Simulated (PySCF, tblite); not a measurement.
# C₂H₄BGe−: diradical character, part 2 of 4

tblite 0.8.0 and PySCF 2.14.0. Atoms count from 0. Earlier steps stand in the parts before.

## (10) Diradical character: TPSS/def2-SVP, geometry of multiplicity 3

Job settings and geometry (Å):

```
{"job": {"kind": "bs", "xc": "TPSS", "basis": "def2-SVP", "rks": true, "grid": 2}, "charge": -1, "high_spin_multiplicity": 3}
B      0.243686    -0.104146     0.012489
C      1.649747    -0.384239     0.166153
C      2.873701    -0.640960     0.296415
Ge    -1.656638     0.369668    -0.148889
H      3.922831    -0.831885     0.406003
H     -1.994674     1.663734    -0.976814
H     -2.584650    -0.695135    -0.839184
H     -2.435787     0.641687     1.190297
```

With the program's defaults for keys left out, this is: TPSS/def2-SVP high-spin, broken-symmetry and restricted single points, gas phase.

Log:

```text
high-spin state, multiplicity 3
final grid: 68152 points
cycle   1  E = -2180.0230913352  dE = -3.329e-02  |g| = 1.902e-01  |ddm| = 7.208e-01
cycle   2  E = -2180.0214552276  dE =  1.636e-03  |g| = 2.183e-01  |ddm| = 2.542e-01
cycle   3  E = -2180.0314828466  dE = -1.003e-02  |g| = 3.667e-02  |ddm| = 1.812e-01
cycle   4  E = -2180.0324673425  dE = -9.845e-04  |g| = 1.619e-02  |ddm| = 7.729e-02
cycle   5  E = -2180.0326146037  dE = -1.473e-04  |g| = 1.703e-02  |ddm| = 3.405e-02
cycle   6  E = -2180.0327970450  dE = -1.824e-04  |g| = 6.617e-03  |ddm| = 2.439e-02
cycle   7  E = -2180.0328250014  dE = -2.796e-05  |g| = 1.024e-03  |ddm| = 9.101e-03
cycle   8  E = -2180.0328258957  dE = -8.943e-07  |g| = 2.976e-04  |ddm| = 2.414e-03
cycle   9  E = -2180.0328259932  dE = -9.756e-08  |g| = 1.555e-04  |ddm| = 1.155e-03
cycle  10  E = -2180.0328260109  dE = -1.764e-08  |g| = 7.799e-05  |ddm| = 5.395e-04
cycle  11  E = -2180.0328260170  dE = -6.158e-09  |g| = 9.137e-06  |ddm| = 2.149e-04
converged SCF energy = -2180.0328260170

broken-symmetry state, M_S = 0, start: spins of the second site flipped
final grid: 68152 points
cycle   1  E = -2180.0216205458  dE = -2.317e-03  |g| = 1.270e-02  |ddm| = 9.893e-02
cycle   2  E = -2180.0211683721  dE =  4.522e-04  |g| = 3.165e-02  |ddm| = 5.206e-02
cycle   3  E = -2180.0217740828  dE = -6.057e-04  |g| = 5.374e-03  |ddm| = 3.409e-02
cycle   4  E = -2180.0217836240  dE = -9.541e-06  |g| = 4.265e-03  |ddm| = 1.652e-02
cycle   5  E = -2180.0217979013  dE = -1.428e-05  |g| = 1.683e-03  |ddm| = 9.720e-03
cycle   6  E = -2180.0217996460  dE = -1.745e-06  |g| = 3.138e-04  |ddm| = 2.297e-03
cycle   7  E = -2180.0217997192  dE = -7.314e-08  |g| = 1.328e-04  |ddm| = 6.695e-04
cycle   8  E = -2180.0217997264  dE = -7.268e-09  |g| = 4.056e-05  |ddm| = 1.555e-04
converged SCF energy = -2180.0217997264

<S^2> high spin = 2.0312, broken symmetry = 1.0091
E(HS) - E(BS) = -2419.99 cm-1
J_noodleman = 2419.99 cm-1
J_unprojected = 1210.00 cm-1
J_yamaguchi = 2367.81 cm-1

restricted closed-shell singlet
final grid: 68152 points
cycle   1  E = -2179.9963206079  dE =  8.287e-04  |g| = 7.786e-02  |ddm| = 2.138e+00
cycle   2  E = -2179.9927599592  dE =  3.561e-03  |g| = 1.220e-01  |ddm| = 2.195e+00
cycle   3  E = -2179.9972162380  dE = -4.456e-03  |g| = 6.955e-02  |ddm| = 2.070e-01
cycle   4  E = -2179.9981773991  dE = -9.612e-04  |g| = 4.452e-02  |ddm| = 2.183e+00
cycle   5  E = -2179.9984693946  dE = -2.920e-04  |g| = 3.448e-02  |ddm| = 2.189e+00
cycle   6  E = -2179.9984207885  dE =  4.861e-05  |g| = 3.582e-02  |ddm| = 2.181e+00
cycle   7  E = -2179.9983735662  dE =  4.722e-05  |g| = 3.521e-02  |ddm| = 1.341e+00
cycle   8  E = -2179.9983791157  dE = -5.550e-06  |g| = 3.428e-02  |ddm| = 2.155e+00
cycle   9  E = -2179.9984922634  dE = -1.131e-04  |g| = 3.264e-02  |ddm| = 1.880e+00
cycle  10  E = -2179.9985246055  dE = -3.234e-05  |g| = 3.254e-02  |ddm| = 2.081e+00
cycle  11  E = -2179.9984334571  dE =  9.115e-05  |g| = 3.315e-02  |ddm| = 1.820e+00
cycle  12  E = -2179.9984444763  dE = -1.102e-05  |g| = 3.316e-02  |ddm| = 9.953e-01
cycle  13  E = -2179.9984203416  dE =  2.413e-05  |g| = 3.348e-02  |ddm| = 1.830e+00
cycle  14  E = -2179.9983980867  dE =  2.225e-05  |g| = 3.363e-02  |ddm| = 7.630e-01
cycle  15  E = -2179.9985145884  dE = -1.165e-04  |g| = 3.237e-02  |ddm| = 1.929e+00
cycle  16  E = -2179.9985012436  dE =  1.334e-05  |g| = 3.249e-02  |ddm| = 1.364e-01
cycle  17  E = -2179.9985331125  dE = -3.187e-05  |g| = 3.208e-02  |ddm| = 7.966e-01
cycle  18  E = -2179.9984991528  dE =  3.396e-05  |g| = 3.335e-02  |ddm| = 2.183e+00
cycle  19  E = -2179.9985173890  dE = -1.824e-05  |g| = 3.227e-02  |ddm| = 2.165e+00
cycle  20  E = -2179.9985291266  dE = -1.174e-05  |g| = 3.235e-02  |ddm| = 2.159e+00
cycle  21  E = -2179.9984031056  dE =  1.260e-04  |g| = 3.344e-02  |ddm| = 1.457e+00
cycle  22  E = -2179.9984498729  dE = -4.677e-05  |g| = 3.307e-02  |ddm| = 2.056e+00
cycle  23  E = -2179.9985357491  dE = -8.588e-05  |g| = 3.198e-02  |ddm| = 1.740e+00
cycle  24  E = -2179.9985115447  dE =  2.420e-05  |g| = 3.230e-02  |ddm| = 7.341e-01
cycle  25  E = -2179.9985016083  dE =  9.936e-06  |g| = 3.241e-02  |ddm| = 1.047e+00
cycle  26  E = -2179.9984559017  dE =  4.571e-05  |g| = 3.298e-02  |ddm| = 3.480e-01
cycle  27  E = -2179.9985310522  dE = -7.515e-05  |g| = 3.213e-02  |ddm| = 1.819e+00
cycle  28  E = -2179.9985410017  dE = -9.950e-06  |g| = 3.198e-02  |ddm| = 2.143e+00
cycle  29  E = -2179.9985097200  dE =  3.128e-05  |g| = 3.232e-02  |ddm| = 2.059e+00
cycle  30  E = -2179.9984916214  dE =  1.810e-05  |g| = 3.258e-02  |ddm| = 1.441e-01
cycle  31  E = -2179.9985028606  dE = -1.124e-05  |g| = 3.245e-02  |ddm| = 1.039e-01
cycle  32  E = -2179.9985202349  dE = -1.737e-05  |g| = 3.228e-02  |ddm| = 9.912e-01
cycle  33  E = -2179.9983979369  dE =  1.223e-04  |g| = 3.355e-02  |ddm| = 1.435e+00
cycle  34  E = -2179.9985318973  dE = -1.340e-04  |g| = 3.203e-02  |ddm| = 1.520e+00
cycle  35  E = -2179.9985283235  dE =  3.574e-06  |g| = 3.219e-02  |ddm| = 2.130e+00
SCF not converged, last energy = -2179.9985283235
restart with level shift 0.3
final grid: 68152 points
cycle   1  E = -2179.9985673735  dE = -1.418e-03  |g| = 1.786e-02  |ddm| = 1.237e-01
cycle   2  E = -2179.9988440147  dE = -2.766e-04  |g| = 1.157e-02  |ddm| = 6.300e-02
cycle   3  E = -2179.9989421374  dE = -9.812e-05  |g| = 5.664e-03  |ddm| = 4.105e-02
cycle   4  E = -2179.9989709372  dE = -2.880e-05  |g| = 3.205e-03  |ddm| = 2.503e-02
cycle   5  E = -2179.9989814370  dE = -1.050e-05  |g| = 1.532e-03  |ddm| = 1.471e-02
cycle   6  E = -2179.9989847350  dE = -3.298e-06  |g| = 9.485e-04  |ddm| = 8.895e-03
cycle   7  E = -2179.9989859821  dE = -1.247e-06  |g| = 5.517e-04  |ddm| = 5.708e-03
cycle   8  E = -2179.9989864370  dE = -4.549e-07  |g| = 3.544e-04  |ddm| = 3.579e-03
cycle   9  E = -2179.9989866036  dE = -1.666e-07  |g| = 2.224e-04  |ddm| = 2.182e-03
cycle  10  E = -2179.9989866705  dE = -6.684e-08  |g| = 1.466e-04  |ddm| = 1.386e-03
cycle  11  E = -2179.9989866982  dE = -2.777e-08  |g| = 9.041e-05  |ddm| = 8.836e-04
cycle  12  E = -2179.9989867096  dE = -1.137e-08  |g| = 6.211e-05  |ddm| = 5.787e-04
cycle  13  E = -2179.9989867148  dE = -5.183e-09  |g| = 4.491e-05  |ddm| = 3.874e-04
level shift removed, Fock matrix diagonalised once more
converged SCF energy = -2179.9989867148
```

It took 32 s on 1 thread of Arm Neoverse V2, shared host; peak memory 0.39 GiB.

In short:

| quantity | value |
| --- | --- |
| J (Yamaguchi) | 2368 cm⁻¹ |
| low less high spin, projected | 13.8 kcal/mol |
| closed shell less high spin (no spin gap: the broken-symmetry state lies far lower) | 21.2 kcal/mol |

## (11) Diradical character: CASSCF and SC-NEVPT2/3-21G (2,2), geometry of multiplicity 3

The job, as its differences from that of step 10:

```diff
@@ -1,2 +1,2 @@
-{"job": {"kind": "bs", "xc": "TPSS", "basis": "def2-SVP", "rks": true, "grid": 2}, "charge": -1, "high_spin_multiplicity": 3}
+{"job": {"kind": "cas", "basis": "3-21G", "active": "natural", "max": 6, "xc": "LDA", "x2c": false, "thr": 0.05}, "charge": -1, "high_spin_multiplicity": 3}
 B      0.243686    -0.104146     0.012489
```

Level: CASSCF and SC-NEVPT2/3-21G spin states, gas phase.

Log:

```text
start orbitals: natural orbitals of the high-spin LDA determinant (converged)
active space: 2 electrons in 2 orbitals, 26 closed; orbitals optimised for multiplicities 3 1
macro   0  E = -2167.3110082083  dE =  0.000e+00  |g| = 1.029e+00
macro   1  E = -2167.3520196507  dE = -4.101e-02  |g| = 1.353e-01
macro   2  E = -2167.3551971641  dE = -3.178e-03  |g| = 7.221e-02
macro   3  E = -2167.3559811489  dE = -7.840e-04  |g| = 4.688e-02
macro   4  E = -2167.3563658700  dE = -3.847e-04  |g| = 2.164e-02
macro   5  E = -2167.3564468087  dE = -8.094e-05  |g| = 1.133e-02
macro   6  E = -2167.3564567636  dE = -9.955e-06  |g| = 2.340e-03
macro   7  E = -2167.3564572569  dE = -4.933e-07  |g| = 4.666e-04
macro   8  E = -2167.3564572850  dE = -2.811e-08  |g| = 1.336e-04
CASSCF converged, mean energy = -2167.3564572850
2S+1 = 3  root 0  E(CAS) = -2167.37063939  E(NEVPT2) = -2167.65583254  occupations 1.000 1.000
2S+1 = 1  root 0  E(CAS) = -2167.34227518  E(NEVPT2) = -2167.62376834  occupations 1.002 0.998
2S+1 = 1  root 1  E(CAS) = -2167.34218325  E(NEVPT2) = -2167.62370781  occupations 1.001 0.999
2S+1 = 1  root 2  E(CAS) = -2167.31381898  E(NEVPT2) = -2167.60438576  occupations 1.002 0.998
D(spin-spin) = 0.1971 cm-1, E/D = 0.001
D(spin-orbit) = 0.0505 cm-1, D(total) = 0.2473 cm-1, E/D = 0.001
```

Wall time 2.8 s (1 thread of Arm Neoverse V2, shared host); peak memory 0.4 GiB.

J and the spin gap of this run are not to be taken as properties: the basis is very small.

## (12) Diradical character: CASSCF and SC-NEVPT2/def2-SVP (6,6), geometry of multiplicity 3

The job, as its differences from that of step 11:

```diff
@@ -1,2 +1,2 @@
-{"job": {"kind": "cas", "basis": "3-21G", "active": "natural", "max": 6, "xc": "LDA", "x2c": false, "thr": 0.05}, "charge": -1, "high_spin_multiplicity": 3}
+{"job": {"kind": "cas", "basis": "def2-SVP", "active": "natural", "max": 8, "conv": 0.003}, "charge": -1, "high_spin_multiplicity": 3}
 B      0.243686    -0.104146     0.012489
```

Level: CASSCF and SC-NEVPT2/def2-SVP spin states, gas phase.

Log:

```text
start orbitals: natural orbitals of the high-spin HF determinant (converged)
active space: 6 electrons in 6 orbitals, 24 closed; orbitals optimised for multiplicities 3 1
macro   0  E = -2177.6938061387  dE =  0.000e+00  |g| = 6.767e-02
macro   1  E = -2177.6958229148  dE = -2.017e-03  |g| = 2.412e-02
macro   2  E = -2177.6961842559  dE = -3.613e-04  |g| = 7.956e-03
macro   3  E = -2177.6962031934  dE = -1.894e-05  |g| = 3.333e-03
macro   4  E = -2177.6962078632  dE = -4.670e-06  |g| = 1.734e-03
CASSCF converged, mean energy = -2177.6962078632
2S+1 = 3  root 0  E(CAS) = -2177.71050577  E(NEVPT2) = -2178.20554501  occupations 1.935 1.935 1.003 1.003 0.061 0.061
2S+1 = 3  root 1  E(CAS) = -2177.53840219  E(NEVPT2) = -2178.05050153  occupations 1.597 1.596 1.181 1.180 0.224 0.223
2S+1 = 1  root 0  E(CAS) = -2177.68190995  E(NEVPT2) = -2178.17925767  occupations 1.938 1.938 1.007 1.004 0.056 0.056
2S+1 = 1  root 1  E(CAS) = -2177.68169455  E(NEVPT2) = -2178.17916238  occupations 1.938 1.938 1.006 1.005 0.056 0.056
2S+1 = 1  root 2  E(CAS) = -2177.65493416  E(NEVPT2) = -2178.15843655  occupations 1.939 1.939 1.010 1.007 0.052 0.052
D(spin-spin) = 0.2790 cm-1, E/D = 0.001
D(spin-orbit) = 0.0884 cm-1, D(total) = 0.3669 cm-1, E/D = 0.001
```

Wall time 3.2 s (1 thread of Arm Neoverse V2, shared host); peak memory 0.4 GiB.

From this job:

| quantity | value |
| --- | --- |
| J (CASSCF) | 3138 cm⁻¹ |
| J (NEVPT2) | 2885 cm⁻¹ |
| low less high spin (NEVPT2) | 16.5 kcal/mol |
| diradical index y0 | 1.00 |
| zero-field D | 0.367 cm⁻¹ |

## (13) Diradical character: HF/def2-SVP, geometry of multiplicity 3

The job, as its differences from that of step 12:

```diff
@@ -1,2 +1,2 @@
-{"job": {"kind": "cas", "basis": "def2-SVP", "active": "natural", "max": 8, "conv": 0.003}, "charge": -1, "high_spin_multiplicity": 3}
+{"job": {"kind": "bs", "xc": "HF", "basis": "def2-SVP", "rks": true, "grid": 1, "start": "default"}, "charge": -1, "high_spin_multiplicity": 3}
 B      0.243686    -0.104146     0.012489
```

With the program's defaults for keys left out, this is: HF/def2-SVP high-spin, broken-symmetry and restricted single points, gas phase.

Log:

```text
high-spin state, multiplicity 3
final grid: 32848 points
cycle   1  E = -2177.5676649005  dE = -2.758e-01  |g| = 2.760e-01  |ddm| = 2.212e+00
cycle   2  E = -2177.6371082927  dE = -6.944e-02  |g| = 1.381e-01  |ddm| = 5.061e-01
cycle   3  E = -2177.6517014006  dE = -1.459e-02  |g| = 6.746e-02  |ddm| = 2.238e-01
cycle   4  E = -2177.6585232512  dE = -6.822e-03  |g| = 3.324e-02  |ddm| = 1.491e-01
cycle   5  E = -2177.6610981004  dE = -2.575e-03  |g| = 2.383e-02  |ddm| = 8.067e-02
cycle   6  E = -2177.6630817513  dE = -1.984e-03  |g| = 1.288e-02  |ddm| = 9.140e-02
cycle   7  E = -2177.6637876077  dE = -7.059e-04  |g| = 8.518e-03  |ddm| = 5.041e-02
cycle   8  E = -2177.6641315799  dE = -3.440e-04  |g| = 3.869e-03  |ddm| = 4.328e-02
cycle   9  E = -2177.6642028236  dE = -7.124e-05  |g| = 1.311e-03  |ddm| = 2.385e-02
cycle  10  E = -2177.6642069930  dE = -4.169e-06  |g| = 5.543e-04  |ddm| = 5.356e-03
cycle  11  E = -2177.6642076055  dE = -6.125e-07  |g| = 1.789e-04  |ddm| = 2.240e-03
cycle  12  E = -2177.6642076704  dE = -6.488e-08  |g| = 5.350e-05  |ddm| = 7.213e-04
cycle  13  E = -2177.6642076763  dE = -5.843e-09  |g| = 1.753e-05  |ddm| = 2.351e-04
converged SCF energy = -2177.6642076763

broken-symmetry state, M_S = 0, start: default guess
final grid: 32848 points
cycle   1  E = -2177.5335512622  dE = -7.218e-02  |g| = 2.726e-01  |ddm| = 2.229e+00
cycle   2  E = -2177.5896291110  dE = -5.608e-02  |g| = 1.510e-01  |ddm| = 4.771e-01
cycle   3  E = -2177.6016660159  dE = -1.204e-02  |g| = 5.294e-02  |ddm| = 2.145e-01
cycle   4  E = -2177.6043673337  dE = -2.701e-03  |g| = 1.330e-02  |ddm| = 1.126e-01
cycle   5  E = -2177.6046063516  dE = -2.390e-04  |g| = 6.887e-03  |ddm| = 2.781e-02
cycle   6  E = -2177.6047897493  dE = -1.834e-04  |g| = 5.638e-03  |ddm| = 2.155e-02
cycle   7  E = -2177.6049059055  dE = -1.162e-04  |g| = 6.158e-03  |ddm| = 1.133e-02
cycle   8  E = -2177.6045508669  dE =  3.550e-04  |g| = 3.702e-03  |ddm| = 4.231e-02
cycle   9  E = -2177.6044065345  dE =  1.443e-04  |g| = 1.021e-03  |ddm| = 4.562e-02
cycle  10  E = -2177.6044073180  dE = -7.835e-07  |g| = 5.510e-04  |ddm| = 4.936e-03
cycle  11  E = -2177.6044082235  dE = -9.055e-07  |g| = 3.458e-04  |ddm| = 1.942e-03
cycle  12  E = -2177.6044087603  dE = -5.369e-07  |g| = 2.355e-04  |ddm| = 1.613e-03
cycle  13  E = -2177.6044090372  dE = -2.769e-07  |g| = 2.062e-04  |ddm| = 9.501e-04
cycle  14  E = -2177.6044093251  dE = -2.879e-07  |g| = 1.867e-04  |ddm| = 1.009e-03
cycle  15  E = -2177.6044097232  dE = -3.981e-07  |g| = 1.606e-04  |ddm| = 1.468e-03
cycle  16  E = -2177.6044102322  dE = -5.090e-07  |g| = 1.315e-04  |ddm| = 2.245e-03
cycle  17  E = -2177.6044106577  dE = -4.255e-07  |g| = 9.673e-05  |ddm| = 2.545e-03
cycle  18  E = -2177.6044108634  dE = -2.057e-07  |g| = 7.745e-05  |ddm| = 1.671e-03
cycle  19  E = -2177.6044109713  dE = -1.079e-07  |g| = 7.012e-05  |ddm| = 9.721e-04
cycle  20  E = -2177.6044110097  dE = -3.835e-08  |g| = 7.305e-05  |ddm| = 3.136e-04
cycle  21  E = -2177.6044109999  dE =  9.821e-09  |g| = 6.840e-05  |ddm| = 1.543e-04
converged SCF energy = -2177.6044109999

<S^2> high spin = 2.2985, broken symmetry = 0.0000
E(HS) - E(BS) = -13123.85 cm-1
J_noodleman = 13123.85 cm-1
J_unprojected = 6561.93 cm-1
J_yamaguchi = 5709.81 cm-1

restricted closed-shell singlet
final grid: 32848 points
cycle   1  E = -2177.6025366525  dE = -8.287e-03  |g| = 4.204e-02  |ddm| = 2.179e-01
cycle   2  E = -2177.6039276228  dE = -1.391e-03  |g| = 2.114e-02  |ddm| = 8.709e-02
cycle   3  E = -2177.6042534301  dE = -3.258e-04  |g| = 1.383e-02  |ddm| = 4.192e-02
cycle   4  E = -2177.6043985535  dE = -1.451e-04  |g| = 3.134e-03  |ddm| = 3.324e-02
cycle   5  E = -2177.6044086620  dE = -1.011e-05  |g| = 1.245e-03  |ddm| = 7.813e-03
cycle   6  E = -2177.6044106097  dE = -1.948e-06  |g| = 5.261e-04  |ddm| = 3.519e-03
cycle   7  E = -2177.6044110141  dE = -4.044e-07  |g| = 2.901e-04  |ddm| = 1.491e-03
cycle   8  E = -2177.6044111794  dE = -1.654e-07  |g| = 9.553e-05  |ddm| = 1.340e-03
cycle   9  E = -2177.6044112015  dE = -2.208e-08  |g| = 3.013e-05  |ddm| = 6.354e-04
cycle  10  E = -2177.6044112032  dE = -1.714e-09  |g| = 2.038e-05  |ddm| = 1.140e-04
converged SCF energy = -2177.6044112032
```

It took 3.2 s on 1 thread of Arm Neoverse V2, shared host; peak memory 0.4 GiB.

What is wrong: the input is at fault (no spin flip in the start), so the broken-symmetry search and J are no result, though the high-spin and closed-shell energies stand.

## (14) Diradical character: CASSCF and SC-NEVPT2/def2-SVP (2,2), geometry of multiplicity 1

Job settings and geometry (Å):

```
{"job": {"kind": "cas", "basis": "def2-SVP", "active": "magnetic"}, "charge": -1, "high_spin_multiplicity": 3}
B      0.243591    -0.104169     0.012579
C      1.648577    -0.383762     0.166226
C      2.871344    -0.639100     0.296687
Ge    -1.654293     0.368171    -0.149194
H      3.920075    -0.830525     0.406537
H     -1.992461     1.663316    -0.976528
H     -2.584791    -0.696560    -0.840094
H     -2.433827     0.641352     1.190256
```

With the program's defaults for keys left out, this is: CASSCF and SC-NEVPT2/def2-SVP spin states, gas phase.

Log:

```text
start orbitals: natural orbitals of the high-spin HF determinant (converged)
active space: 2 electrons in 2 orbitals, 26 closed; orbitals optimised for multiplicities 3 1
macro   0  E = -2177.6192240405  dE =  0.000e+00  |g| = 9.226e-02
macro   1  E = -2177.6225687221  dE = -3.345e-03  |g| = 5.711e-02
macro   2  E = -2177.6243810321  dE = -1.812e-03  |g| = 4.958e-02
macro   3  E = -2177.6248503651  dE = -4.693e-04  |g| = 2.783e-02
macro   4  E = -2177.6250360091  dE = -1.856e-04  |g| = 7.694e-03
macro   5  E = -2177.6250540629  dE = -1.805e-05  |g| = 3.689e-03
macro   6  E = -2177.6250555739  dE = -1.511e-06  |g| = 1.108e-03
macro   7  E = -2177.6250557466  dE = -1.727e-07  |g| = 2.231e-04
macro   8  E = -2177.6250557600  dE = -1.341e-08  |g| = 1.071e-04
CASSCF converged, mean energy = -2177.6250557600
2S+1 = 3  root 0  E(CAS) = -2177.63853030  E(NEVPT2) = -2178.20922924  occupations 1.000 1.000
2S+1 = 1  root 0  E(CAS) = -2177.61158122  E(NEVPT2) = -2178.18313125  occupations 1.005 0.995
2S+1 = 1  root 1  E(CAS) = -2177.61135500  E(NEVPT2) = -2178.18304287  occupations 1.000 1.000
2S+1 = 1  root 2  E(CAS) = -2177.58440552  E(NEVPT2) = -2178.16167429  occupations 1.005 0.995
D(spin-spin) = 0.1860 cm-1, E/D = 0.001
D(spin-orbit) = 0.0876 cm-1, D(total) = 0.2732 cm-1, E/D = 0.001
```

Wall time 2.8 s (1 thread of Arm Neoverse V2, shared host); peak memory 0.4 GiB.

In short:

| quantity | value |
| --- | --- |
| J (CASSCF) | 2957 cm⁻¹ |
| J (NEVPT2) | 2864 cm⁻¹ |
| low less high spin (NEVPT2) | 16.4 kcal/mol |
| diradical index y0 | 0.99 |
| zero-field D | 0.273 cm⁻¹ |

## (15) Diradical character: CASSCF and SC-NEVPT2/def2-SVP (6,6), geometry of multiplicity 1

The job, as its differences from that of step 14:

```diff
@@ -1,2 +1,2 @@
-{"job": {"kind": "cas", "basis": "def2-SVP", "active": "magnetic"}, "charge": -1, "high_spin_multiplicity": 3}
+{"job": {"kind": "cas", "basis": "def2-SVP", "active": "natural", "max": 8}, "charge": -1, "high_spin_multiplicity": 3}
 B      0.243591    -0.104169     0.012579
```

Method: CASSCF and SC-NEVPT2/def2-SVP spin states, gas phase.

Log:

```text
start orbitals: natural orbitals of the high-spin HF determinant (converged)
active space: 6 electrons in 6 orbitals, 24 closed; orbitals optimised for multiplicities 3 1
macro   0  E = -2177.6937478281  dE =  0.000e+00  |g| = 6.770e-02
macro   1  E = -2177.6957689288  dE = -2.021e-03  |g| = 2.417e-02
macro   2  E = -2177.6961315190  dE = -3.626e-04  |g| = 7.971e-03
macro   3  E = -2177.6961504258  dE = -1.891e-05  |g| = 3.337e-03
macro   4  E = -2177.6961550920  dE = -4.666e-06  |g| = 1.739e-03
macro   5  E = -2177.6961553313  dE = -2.392e-07  |g| = 9.981e-04
macro   6  E = -2177.6961553813  dE = -5.003e-08  |g| = 1.082e-04
CASSCF converged, mean energy = -2177.6961553813
2S+1 = 3  root 0  E(CAS) = -2177.71044870  E(NEVPT2) = -2178.20543320  occupations 1.935 1.935 1.003 1.003 0.061 0.061
2S+1 = 3  root 1  E(CAS) = -2177.53796830  E(NEVPT2) = -2178.05003038  occupations 1.597 1.595 1.181 1.180 0.223 0.223
2S+1 = 1  root 0  E(CAS) = -2177.68186206  E(NEVPT2) = -2178.17915151  occupations 1.938 1.938 1.009 1.002 0.056 0.056
2S+1 = 1  root 1  E(CAS) = -2177.68165174  E(NEVPT2) = -2178.17906673  occupations 1.938 1.938 1.007 1.005 0.056 0.056
2S+1 = 1  root 2  E(CAS) = -2177.65489537  E(NEVPT2) = -2178.15832840  occupations 1.940 1.939 1.012 1.005 0.052 0.052
D(spin-spin) = 0.2786 cm-1, E/D = 0.001
D(spin-orbit) = 0.0898 cm-1, D(total) = 0.3679 cm-1, E/D = 0.001
```

It took 2.1 s on 1 thread of Arm Neoverse V2, shared host; peak memory 0.4 GiB.

Key values:

| quantity | value |
| --- | --- |
| J (CASSCF) | 3137 cm⁻¹ |
| J (NEVPT2) | 2884 cm⁻¹ |
| low less high spin (NEVPT2) | 16.5 kcal/mol |
| diradical index y0 | 1.00 |
| zero-field D | 0.368 cm⁻¹ |

(Part 2 of 4 ends here.)
